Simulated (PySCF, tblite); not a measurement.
# C3H3F3O2: protonation, NMR shifts, electronic excitations, part 3 of 4

tblite 0.8.0 and PySCF 2.14.0. Atoms count from 0. The steps go on from the part before.

### 18 Single point (C₃H₄F₃O₂+, O=C[OH+]CC(F)(F)F): wB97X-D3(BJ)/def2-TZVP

Geometry: PBE0-D3(BJ)/def2-SVP.

The job: settings as JSON, then the geometry in Å.

```
{"job": {"kind": "sp", "xc": "wB97X", "basis": "def2-TZVP", "d3": "d3bj", "grid": 2}, "charge": 1, "multiplicity": 1}
O      1.713457    -0.048676    -1.532246
C      1.919086    -0.483166    -0.485451
O      0.705266    -0.907134     0.355549
C     -0.655640    -0.506212    -0.009475
C     -1.013097     0.701941     0.845705
F     -0.775013     0.385137     2.125581
F     -0.241042     1.731832     0.531201
F     -2.274720     1.006312     0.683497
H      2.816916    -0.724731     0.109151
H     -1.308756    -1.364994     0.190882
H     -0.631336    -0.267806    -1.080399
H      0.837349    -1.038641     1.320217
```

What it wrote:

```text
coarse grid: 11168 points
cycle   1  E = -566.3593981570  dE =  2.043e+00  |g| = 1.316e+00  |ddm| = 2.698e+00
cycle   2  E = -566.1985253196  dE =  1.609e-01  |g| = 1.773e+00  |ddm| = 1.570e+00
cycle   3  E = -566.6936700316  dE = -4.951e-01  |g| = 2.178e-01  |ddm| = 7.815e-01
cycle   4  E = -566.7002563712  dE = -6.586e-03  |g| = 9.007e-02  |ddm| = 1.235e-01
cycle   5  E = -566.7016280406  dE = -1.372e-03  |g| = 1.682e-02  |ddm| = 5.238e-02
cycle   6  E = -566.7016929527  dE = -6.491e-05  |g| = 3.775e-03  |ddm| = 1.475e-02
cycle   7  E = -566.7017020329  dE = -9.080e-06  |g| = 1.392e-03  |ddm| = 6.313e-03
final grid: 112344 points
cycle   8  E = -566.7106064027  dE = -9.216e-05  |g| = 9.809e-03  |ddm| = 3.108e-02
cycle   9  E = -566.7106047701  dE =  1.633e-06  |g| = 1.024e-02  |ddm| = 7.767e-03
cycle  10  E = -566.7106193250  dE = -1.455e-05  |g| = 9.140e-04  |ddm| = 4.021e-03
cycle  11  E = -566.7106194415  dE = -1.165e-07  |g| = 5.550e-04  |ddm| = 5.906e-04
cycle  12  E = -566.7106194936  dE = -5.207e-08  |g| = 1.203e-04  |ddm| = 3.172e-04
cycle  13  E = -566.7106194976  dE = -4.054e-09  |g| = 3.464e-05  |ddm| = 9.477e-05
converged SCF energy = -566.7106194976
```

It took 18 s on 1 thread of Arm Neoverse V1, shared host; peak memory 1.1 GiB.

### 19 Single point (C3H4F3O2+, O=C[OH+]CC(F)(F)F): wB97X-D3(BJ)/def2-TZVP in water

Geometry: PBE0-D3(BJ)/def2-SVP.

The job, as its differences from that of step 18:

```diff
@@ -1,2 +1,2 @@
-{"job": {"kind": "sp", "xc": "wB97X", "basis": "def2-TZVP", "d3": "d3bj", "grid": 2}, "charge": 1, "multiplicity": 1}
+{"job": {"kind": "sp", "xc": "wB97X", "basis": "def2-TZVP", "d3": "d3bj", "grid": 2, "solvent": "water"}, "charge": 1, "multiplicity": 1}
 O      1.713457    -0.048676    -1.532246
```

What it wrote:

```text
final grid: 112344 points
cycle   1  E = -566.8233274208  dE = -3.340e-03  |g| = 6.301e-02  |ddm| = 2.768e-01
cycle   2  E = -566.8231212057  dE =  2.062e-04  |g| = 7.851e-02  |ddm| = 7.426e-02
cycle   3  E = -566.8241053272  dE = -9.841e-04  |g| = 6.315e-03  |ddm| = 3.290e-02
cycle   4  E = -566.8241171826  dE = -1.186e-05  |g| = 3.360e-03  |ddm| = 1.161e-02
cycle   5  E = -566.8241194331  dE = -2.251e-06  |g| = 1.031e-03  |ddm| = 3.911e-03
cycle   6  E = -566.8241196350  dE = -2.018e-07  |g| = 1.269e-04  |ddm| = 1.094e-03
cycle   7  E = -566.8241196422  dE = -7.229e-09  |g| = 5.595e-05  |ddm| = 3.093e-04
converged SCF energy = -566.8241196422
```

Wall time 15 s (1 thread of Arm Neoverse V1, shared host); peak memory 1.4 GiB.

### 20 Protonation: wB97X-D3(BJ)/def2-TZVP

This step combines the energies above: geometries from PBE0-D3(BJ)/def2-SVP, zero-point and thermal terms from PBE0-D3(BJ)/def2-SVP.

The job: settings as JSON, then the geometry in Å.

```
{"job": {"kind": "pa", "geom": {"xc": "PBE0", "basis": "def2-SVP", "d3": "d3bj", "grid": 1}, "hess": 1, "level": {"xc": "wB97X", "basis": "def2-TZVP", "d3": "d3bj", "solvents": ["water"]}}, "charge": 0, "multiplicity": 1}
O      1.694505     0.035143    -1.416027
C      1.860367    -0.206417    -0.259573
O      0.903081    -0.545809     0.618840
C     -0.425862    -0.562681     0.148763
C     -1.190350     0.594471     0.753887
F     -1.233318     0.519326     2.082204
F     -0.637527     1.762053     0.428761
F     -2.443689     0.582386     0.298337
H      2.835183    -0.200595     0.267207
H     -0.899408    -1.501309     0.466987
H     -0.455237    -0.472603    -0.946211
```

Output (the driver's rows laid out field by field):

```text
protonation site by site, wB97X-D3(BJ)/def2-TZVP // PBE0-D3(BJ)/def2-SVP

row 1
  formula                 C3H4F3O2
  charge                  1
  multiplicity            1
  smiles                  [OH+]=COCC(F)(F)F
  kept                    yes
  pieces                  1
  point_group             C1
  atom                    0
  element                 O
  electronic              785.4
  enthalpy                757.5
  free_energy             725.36
  solution                water 989.1
  share_gas               1.0
  share_solution          water 1.0

row 2
  formula                 C3H4F3O2
  charge                  1
  multiplicity            1
  smiles                  O=C[OH+]CC(F)(F)F
  kept                    yes
  pieces                  1
  point_group             C1
  atom                    2
  element                 O
  electronic              693.26
  enthalpy                670.56
  free_energy             641.43
  solution                water 915.08
  share_gas               1.977e-15
  share_solution          water 1.077e-13
```

Wall time 19 min (1 thread of Arm Neoverse V1, shared host); peak memory 1.4 GiB.

Energy given off on adding a proton (kJ/mol, gas phase, 298 K for the thermal columns):

| site | product | electronic | enthalpy | free energy |
| --- | --- | --- | --- | --- |
| O0 | [OH+]=COCC(F)(F)F | 785.4 | 757.5 | 725.4 |
| O2 | O=C[OH+]CC(F)(F)F | 693.3 | 670.6 | 641.4 |

Free energies in a continuum (kJ/mol, same sign; the bare proton is left unsolvated, so these are no solution acidities or basicities): water: O0 989.1, O2 915.1.

### 21 NMR shifts: GIAO PBE0/pcSseg-1

The job, as its differences from that of step 20:

```diff
@@ -1,2 +1,2 @@
-{"job": {"kind": "pa", "geom": {"xc": "PBE0", "basis": "def2-SVP", "d3": "d3bj", "grid": 1}, "hess": 1, "level": {"xc": "wB97X", "basis": "def2-TZVP", "d3": "d3bj", "solvents": ["water"]}}, "charge": 0, "multiplicity": 1}
+{"job": {"kind": "nmr", "xc": "PBE0", "basis": "pcSseg-1", "pop": false}, "charge": 0, "multiplicity": 1}
 O      1.694505     0.035143    -1.416027
```

With the program's defaults for keys left out, this is: GIAO PBE0/pcSseg-1 NMR shielding, non-relativistic, gas phase.

What it wrote:

```text
coarse grid: 10552 points
cycle   1  E = -565.1716806047  dE =  1.518e+00  |g| = 1.172e+00  |ddm| = 2.903e+00
cycle   2  E = -564.7165987681  dE =  4.551e-01  |g| = 2.001e+00  |ddm| = 1.624e+00
cycle   3  E = -565.3905657654  dE = -6.740e-01  |g| = 3.251e-01  |ddm| = 1.182e+00
cycle   4  E = -565.4086215823  dE = -1.806e-02  |g| = 9.397e-02  |ddm| = 2.274e-01
cycle   5  E = -565.4100373047  dE = -1.416e-03  |g| = 1.707e-02  |ddm| = 4.792e-02
cycle   6  E = -565.4100843636  dE = -4.706e-05  |g| = 6.897e-03  |ddm| = 1.118e-02
cycle   7  E = -565.4100919392  dE = -7.576e-06  |g| = 1.544e-03  |ddm| = 3.770e-03
final grid: 106968 points
cycle   8  E = -565.4943338870  dE = -2.939e-05  |g| = 1.235e-02  |ddm| = 1.997e-02
cycle   9  E = -565.4942941036  dE =  3.978e-05  |g| = 1.957e-02  |ddm| = 1.528e-02
cycle  10  E = -565.4943589679  dE = -6.486e-05  |g| = 2.263e-03  |ddm| = 9.892e-03
cycle  11  E = -565.4943598549  dE = -8.871e-07  |g| = 3.614e-04  |ddm| = 1.334e-03
cycle  12  E = -565.4943598752  dE = -2.028e-08  |g| = 1.299e-04  |ddm| = 2.958e-04
cycle  13  E = -565.4943598787  dE = -3.452e-09  |g| = 3.228e-05  |ddm| = 1.014e-04
cycle  14  E = -565.4943598788  dE = -1.637e-10  |g| = 8.599e-06  |ddm| = 2.054e-05
converged SCF energy = -565.4943598788

GIAO shielding tensors (ppm)
atom      isotropic    diamagn.    paramagn.     s11        s22        s33       span
  0 O     -107.128     401.354    -508.482   -398.070   -236.495    313.182    711.252
  1 C       21.406     246.926    -225.520    -86.706     74.455     76.468    163.174
  2 O      141.242     398.419    -257.177    -41.295    223.692    241.328    282.622
  3 C      125.833     249.799    -123.967     95.472    128.285    153.741     58.269
  4 C       56.892     243.143    -186.252     52.525     56.065     62.086      9.561
  5 F      262.818     472.103    -209.284    179.561    264.793    344.102    164.541
  6 F      266.809     475.208    -208.399    186.664    268.845    344.918    158.254
  7 F      267.585     471.412    -203.827    182.998    275.621    344.137    161.139
  8 H       23.381      26.011      -2.630     19.076     23.520     27.547      8.472
  9 H       27.752      28.918      -1.166     23.332     27.336     32.588      9.257
 10 H       25.784      30.997      -5.213     22.117     27.099     28.137      6.021
```

It took 12 s on 1 thread of Arm Neoverse V1, shared host; peak memory 0.87 GiB.

Shifts follow as δ = σ(reference) − σ, with reference shieldings (ppm) from runs at the same level and on the same kind of geometry: ¹H TMS 31.27, ¹³C TMS 184.4, ¹⁹F CFCl3 177.2, ¹⁷O H2O 334.6. The references are single molecules in the gas phase, so shifts against H2O, NH3, PH3, H3PO4 or CFCl3 are not on the usual liquid scales and can be off by tens of ppm. Atoms listed in one row are averaged.

| atoms | environment | σ (ppm) | δ (ppm) | δ scaled to CDCl3 |
| --- | --- | --- | --- | --- |
| C1 | ester carbonyl carbon | 21.4 | 163.0 | 157.8 |
| C4 | CF3 carbon | 56.9 | 127.5 | 123.3 |
| C3 | sp3 CH2 bonded to O | 125.8 | 58.6 | 56.4 |
| H8 | hydrogen on an ester carbonyl carbon | 23.38 | 7.89 | 7.69 |
| H9, H10 | hydrogen on an sp3 CH2 bonded to O | 26.77 | 4.50 | 4.48 |
| O0 | ester carbonyl oxygen | -107.1 | 441.7 | – |
| O2 | ester alkoxy oxygen | 141.2 | 193.3 | – |
| F5, F6, F7 | fluorine of a CF3 group | 265.7 | -88.5 | – |

The scaled column applies a straight-line fit of computed shieldings to shifts measured in CDCl3, and one for carbons that bear F (root-mean-square error 0.21 ppm for H, 2.0 ppm for C).

### 22 Electronic excitations: TDDFT B3LYP/def2-SVPD

The job, as its differences from that of step 21:

```diff
@@ -1,2 +1,2 @@
-{"job": {"kind": "nmr", "xc": "PBE0", "basis": "pcSseg-1", "pop": false}, "charge": 0, "multiplicity": 1}
+{"job": {"kind": "uv", "xc": "B3LYP", "basis": "def2-SVPD", "nstates": 6, "ntriplets": 0}, "charge": 0, "multiplicity": 1}
 O      1.694505     0.035143    -1.416027
```

Level: TDDFT B3LYP/def2-SVPD, vertical, gas phase, core orbitals frozen in the response.

What it wrote:

```text
coarse grid: 10552 points
cycle   1  E = -565.3801764139  dE =  1.453e+00  |g| = 1.177e+00  |ddm| = 4.287e+00
cycle   2  E = -564.7636470503  dE =  6.165e-01  |g| = 2.178e+00  |ddm| = 2.816e+00
cycle   3  E = -565.6034785417  dE = -8.398e-01  |g| = 3.769e-01  |ddm| = 2.027e+00
cycle   4  E = -565.6289573872  dE = -2.548e-02  |g| = 1.043e-01  |ddm| = 3.507e-01
cycle   5  E = -565.6307692400  dE = -1.812e-03  |g| = 2.474e-02  |ddm| = 8.888e-02
cycle   6  E = -565.6308724713  dE = -1.032e-04  |g| = 8.724e-03  |ddm| = 2.794e-02
cycle   7  E = -565.6308850268  dE = -1.256e-05  |g| = 1.895e-03  |ddm| = 7.878e-03
cycle   8  E = -565.6308856453  dE = -6.185e-07  |g| = 5.153e-04  |ddm| = 2.061e-03
final grid: 106968 points
cycle   9  E = -565.7198662813  dE = -3.963e-05  |g| = 5.073e-03  |ddm| = 7.292e-02
cycle  10  E = -565.7198612070  dE =  5.074e-06  |g| = 7.477e-03  |ddm| = 1.059e-02
cycle  11  E = -565.7198708147  dE = -9.608e-06  |g| = 9.483e-04  |ddm| = 5.968e-03
cycle  12  E = -565.7198709707  dE = -1.560e-07  |g| = 3.148e-04  |ddm| = 9.664e-04
cycle  13  E = -565.7198709861  dE = -1.543e-08  |g| = 1.205e-04  |ddm| = 3.316e-04
cycle  14  E = -565.7198709891  dE = -2.940e-09  |g| = 2.117e-05  |ddm| = 1.216e-04
cycle  15  E = -565.7198709891  dE = -6.708e-11  |g| = 8.773e-06  |ddm| = 2.389e-05
converged SCF energy = -565.7198709891

Static polarisability (au): isotropic 47.203, principal 39.623 46.349 55.637

Singlet excitations
state   eV       nm        f      main configurations
  1   5.9160    209.6   0.00141   H->L 0.99
  2   7.9131    156.7   0.08515   H-1->L 0.77, H->L+1 0.15
  3   8.3000    149.4   0.05731   H->L+1 0.76, H-1->L 0.12
  4   8.3830    147.9   0.00464   H-2->L 0.93
  5   8.7448    141.8   0.05838   H->L+2 0.88
  6   8.8576    140.0   0.01622   H-1->L+1 0.96
```

Run time: 24 s. Hardware: 1 thread of Arm Neoverse V1, shared host; peak memory 0.91 GiB.

The orbitals next to the gap, with their largest atomic shares:

| orbital | eV | atoms |
| --- | --- | --- |
| HOMO−3 | -11.45 | O0 18 %, C3 15 %, F5 15 % |
| HOMO−2 | -10.80 | O2 42 %, C3 20 %, H10 11 % |
| HOMO−1 | -9.50 | O2 41 %, O0 29 %, C3 8 % |
| HOMO | -8.79 | O0 68 %, C1 13 %, O2 9 % |
| LUMO | -0.94 | C1 42 %, O0 31 %, O2 16 % |
| LUMO+1 | 0.31 | C3 18 %, C1 16 %, H9 14 % |
| LUMO+2 | 0.87 | H8 19 %, O2 19 %, C1 13 % |

With each of the 6 states as a Gaussian band of 0.4 eV half-width at 1/e, the curve within the window shown has maxima at 209 nm (ε 57), 153 nm (ε 4,900) L/(mol cm). Beyond the last state computed it falls off for lack of states. The curve at chosen wavelengths:

nm, ε (L/mol/cm) and a bar:
```
      135       1217 ########
      139       3004 ###################
      143       4059 #########################
      147       4433 ############################
      151       4821 ##############################
      154       4830 ##############################
      158       3911 ########################
      162       2279 ##############
      166        937 ######
      170        277 ##
      174         61 
      178         11 
      182          2 
      185          2 
      189          5 
      193         12 
      197         25 
      201         40 
      205         52 
      209         57 
      213         53 
      216         46 
      220         34 
      224         22 
      228         13 
      232          7
```

Ground-state properties from the same run:

| property | computed |
| --- | --- |
| dipole moment (D) | 2.01 |
| polarisability (Å³) | 6.99 |
| HOMO–LUMO gap (eV) | 7.85 |
| −ε(HOMO) (eV) | 8.79 |

### 23 NMR shifts (C₃H₄F₃O₂+, [OH+]=COCC(F)(F)F): GIAO PBE0/pcSseg-1

The job: settings as JSON, then the geometry in Å.

```
{"job": {"kind": "nmr", "xc": "PBE0", "basis": "pcSseg-1", "pop": false}, "charge": 1, "multiplicity": 1}
O      1.539463    -0.053067    -1.388533
C      1.781504    -0.354801    -0.180706
O      0.868786    -0.709377     0.602580
C     -0.537919    -0.720031     0.235373
C     -1.135498     0.627769     0.636957
F     -1.092577     0.793814     1.943647
F     -0.434123     1.608321     0.062317
F     -2.380343     0.668591     0.213667
H      2.798884    -0.340832     0.241750
H     -0.983366    -1.532255     0.820849
H     -0.653476    -0.888536    -0.842625
H      2.323146     0.204704    -1.909413
```

With the program's defaults for keys left out, this is: GIAO PBE0/pcSseg-1 NMR shielding, non-relativistic, gas phase.

What it wrote:

```text
coarse grid: 11168 points
cycle   1  E = -565.5041328494  dE =  1.910e+00  |g| = 1.064e+00  |ddm| = 2.964e+00
cycle   2  E = -565.3136834732  dE =  1.904e-01  |g| = 1.566e+00  |ddm| = 1.216e+00
cycle   3  E = -565.7018549132  dE = -3.882e-01  |g| = 7.457e-02  |ddm| = 7.147e-01
cycle   4  E = -565.7024346602  dE = -5.797e-04  |g| = 4.779e-02  |ddm| = 6.172e-02
cycle   5  E = -565.7027758710  dE = -3.412e-04  |g| = 1.725e-02  |ddm| = 3.007e-02
cycle   6  E = -565.7028218109  dE = -4.594e-05  |g| = 5.025e-03  |ddm| = 1.034e-02
cycle   7  E = -565.7028261274  dE = -4.316e-06  |g| = 1.329e-03  |ddm| = 3.006e-03
final grid: 112344 points
cycle   8  E = -565.7869173278  dE = -3.283e-05  |g| = 1.185e-02  |ddm| = 1.957e-02
cycle   9  E = -565.7868876965  dE =  2.963e-05  |g| = 1.785e-02  |ddm| = 1.309e-02
cycle  10  E = -565.7869406852  dE = -5.299e-05  |g| = 1.523e-03  |ddm| = 8.036e-03
cycle  11  E = -565.7869411280  dE = -4.428e-07  |g| = 4.285e-04  |ddm| = 1.058e-03
cycle  12  E = -565.7869411550  dE = -2.701e-08  |g| = 1.380e-04  |ddm| = 2.624e-04
cycle  13  E = -565.7869411584  dE = -3.418e-09  |g| = 3.209e-05  |ddm| = 8.786e-05
cycle  14  E = -565.7869411586  dE = -1.768e-10  |g| = 8.263e-06  |ddm| = 2.028e-05
converged SCF energy = -565.7869411586

GIAO shielding tensors (ppm)
atom      isotropic    diamagn.    paramagn.     s11        s22        s33       span
  0 O       81.265     394.341    -313.076   -154.883    133.238    265.438    420.321
  1 C        1.858     247.958    -246.100    -57.781    -30.325     93.679    151.461
  2 O       67.071     394.842    -327.771   -104.384      9.807    295.790    400.173
  3 C      106.620     252.510    -145.889     74.441    101.852    143.568     69.127
  4 C       60.725     241.545    -180.820     47.783     64.819     69.572     21.789
  5 F      255.875     470.899    -215.024    182.727    254.626    330.272    147.544
  6 F      261.856     475.944    -214.088    188.519    255.186    341.863    153.344
  7 F      262.143     469.129    -206.986    188.498    270.532    327.400    138.903
  8 H       22.598      24.498      -1.901     18.772     23.244     25.778      7.006
  9 H       26.003      27.131      -1.128     22.630     25.438     29.939      7.309
 10 H       25.701      30.314      -4.613     22.513     26.388     28.202      5.689
 11 H       21.235      25.958      -4.723     17.789     18.589     27.327      9.538
```

Wall time 13 s (1 thread of Arm Neoverse V1, shared host); peak memory 0.89 GiB.

The references, computed at this level on geometries of the same kind, shield at (ppm): ¹H TMS 31.27, ¹³C TMS 184.4, ¹⁹F CFCl3 177.2, ¹⁷O H2O 334.6. Their shielding less the atom's gives the shift. The references are single molecules in the gas phase, so shifts against H2O, NH3, PH3, H3PO4 or CFCl3 are not on the usual liquid scales and can be off by tens of ppm. Atoms listed in one row are averaged.

| atoms | environment | σ (ppm) | δ (ppm) |
| --- | --- | --- | --- |
| C1 | carbon bonded to 2 O, H | 1.9 | 182.6 |
| C4 | carbon bonded to C, 3 F | 60.7 | 123.7 |
| C3 | carbon bonded to C, O, 2 H | 106.6 | 77.8 |
| H11 | hydrogen on an oxygen bonded to C | 21.23 | 10.03 |
| H8 | hydrogen on a carbon bonded to 2 O | 22.60 | 8.67 |
| H9, H10 | hydrogen on a carbon bonded to C, O | 25.85 | 5.42 |
| O2 | oxygen bonded to 2 C | 67.1 | 267.5 |
| O0 | oxygen bonded to C, H | 81.3 | 253.3 |
| F5, F6, F7 | fluorine bonded to C | 260.0 | -82.7 |

### 24 Electronic excitations (C₃H₄F₃O₂+, [OH+]=COCC(F)(F)F): TDDFT B3LYP/def2-SVPD

The job, as its differences from that of step 23:

```diff
@@ -1,2 +1,2 @@
-{"job": {"kind": "nmr", "xc": "PBE0", "basis": "pcSseg-1", "pop": false}, "charge": 1, "multiplicity": 1}
+{"job": {"kind": "uv", "xc": "B3LYP", "basis": "def2-SVPD", "nstates": 6, "ntriplets": 0}, "charge": 1, "multiplicity": 1}
 O      1.539463    -0.053067    -1.388533
```

Method: TDDFT B3LYP/def2-SVPD, vertical, gas phase, core orbitals frozen in the response.

What it wrote:

```text
coarse grid: 11168 points
cycle   1  E = -565.7180456794  dE =  1.835e+00  |g| = 1.068e+00  |ddm| = 4.458e+00
cycle   2  E = -565.4463144685  dE =  2.717e-01  |g| = 1.690e+00  |ddm| = 2.251e+00
cycle   3  E = -565.9241459378  dE = -4.778e-01  |g| = 8.456e-02  |ddm| = 1.339e+00
cycle   4  E = -565.9249575381  dE = -8.116e-04  |g| = 5.469e-02  |ddm| = 1.217e-01
cycle   5  E = -565.9254358852  dE = -4.783e-04  |g| = 1.910e-02  |ddm| = 4.943e-02
cycle   6  E = -565.9254937233  dE = -5.784e-05  |g| = 6.317e-03  |ddm| = 1.783e-02
cycle   7  E = -565.9255009348  dE = -7.212e-06  |g| = 1.581e-03  |ddm| = 5.861e-03
final grid: 112344 points
cycle   8  E = -566.0145209990  dE = -4.418e-05  |g| = 5.508e-03  |ddm| = 7.848e-02
cycle   9  E = -566.0145121075  dE =  8.891e-06  |g| = 9.040e-03  |ddm| = 1.220e-02
cycle  10  E = -566.0145263073  dE = -1.420e-05  |g| = 1.174e-03  |ddm| = 7.239e-03
cycle  11  E = -566.0145265845  dE = -2.772e-07  |g| = 2.957e-04  |ddm| = 1.180e-03
cycle  12  E = -566.0145265973  dE = -1.282e-08  |g| = 1.119e-04  |ddm| = 2.897e-04
cycle  13  E = -566.0145265997  dE = -2.391e-09  |g| = 2.012e-05  |ddm| = 1.148e-04
cycle  14  E = -566.0145265998  dE = -6.116e-11  |g| = 8.859e-06  |ddm| = 2.297e-05
converged SCF energy = -566.0145265998

Static polarisability (au): isotropic 44.309, principal 36.594 41.409 54.926

Singlet excitations
state   eV       nm        f      main configurations
  1   6.4232    193.0   0.07662   H->L 0.98
  2   6.8987    179.7   0.00155   H-2->L 0.70, H-4->L 0.16, H-1->L 0.11
  3   7.0273    176.4   0.00116   H-1->L 0.89
  4   7.4860    165.6   0.00114   H-3->L 0.57, H-4->L 0.25, H-2->L 0.14
  5   7.7391    160.2   0.00698   H-4->L 0.51, H-3->L 0.39
  6   8.3040    149.3   0.00596   H-8->L 0.63, H-5->L 0.26
```

Run time: 24 s. Hardware: 1 thread of Arm Neoverse V1, shared host; peak memory 0.92 GiB.

The orbitals next to the gap, with their largest atomic shares:

| orbital | eV | atoms |
| --- | --- | --- |
| HOMO−3 | -16.63 | F7 44 %, F6 36 %, F5 10 % |
| HOMO−2 | -16.24 | F5 32 %, C3 17 %, F7 13 % |
| HOMO−1 | -15.99 | F5 38 %, F7 31 %, F6 30 % |
| HOMO | -15.32 | C3 20 %, F7 17 %, F5 16 % |
| LUMO | -8.15 | C1 47 %, O2 22 %, O0 21 % |
| LUMO+1 | -5.43 | O0 36 %, H11 31 %, C1 14 % |
| LUMO+2 | -4.12 | C3 27 %, O2 19 %, H8 11 % |

With each of the 6 states as a Gaussian band of 0.4 eV half-width at 1/e, the curve within the window shown has maxima at 193 nm (ε 3,100), 159 nm (ε 350) L/(mol cm). Beyond the last state computed it falls off for lack of states. The curve at chosen wavelengths:

nm, ε (L/mol/cm) and a bar:
```
      144        140 
      147        234 #
      149        277 #
      152        309 ##
      155        330 ##
      158        350 ##
      160        350 ##
      163        314 ##
      166        252 #
      168        215 #
      171        204 #
      174        284 #
      177        511 ####
      179        770 ######
      182       1325 ############
      185       2008 ###################
      188       2649 #########################
      190       2954 ############################
      193       3122 ##############################
      196       2922 ############################
      198       2625 #########################
      201       2050 ###################
      204       1453 #############
      207        943 ########
      209        676 #####
      212        385 ##
```

Further results of this job:

| property | computed |
| --- | --- |
| polarisability (Å³) | 6.57 |
| HOMO–LUMO gap (eV) | 7.17 |
| −ε(HOMO) (eV) | 15.32 |

(Continued in part 4 of 4.)
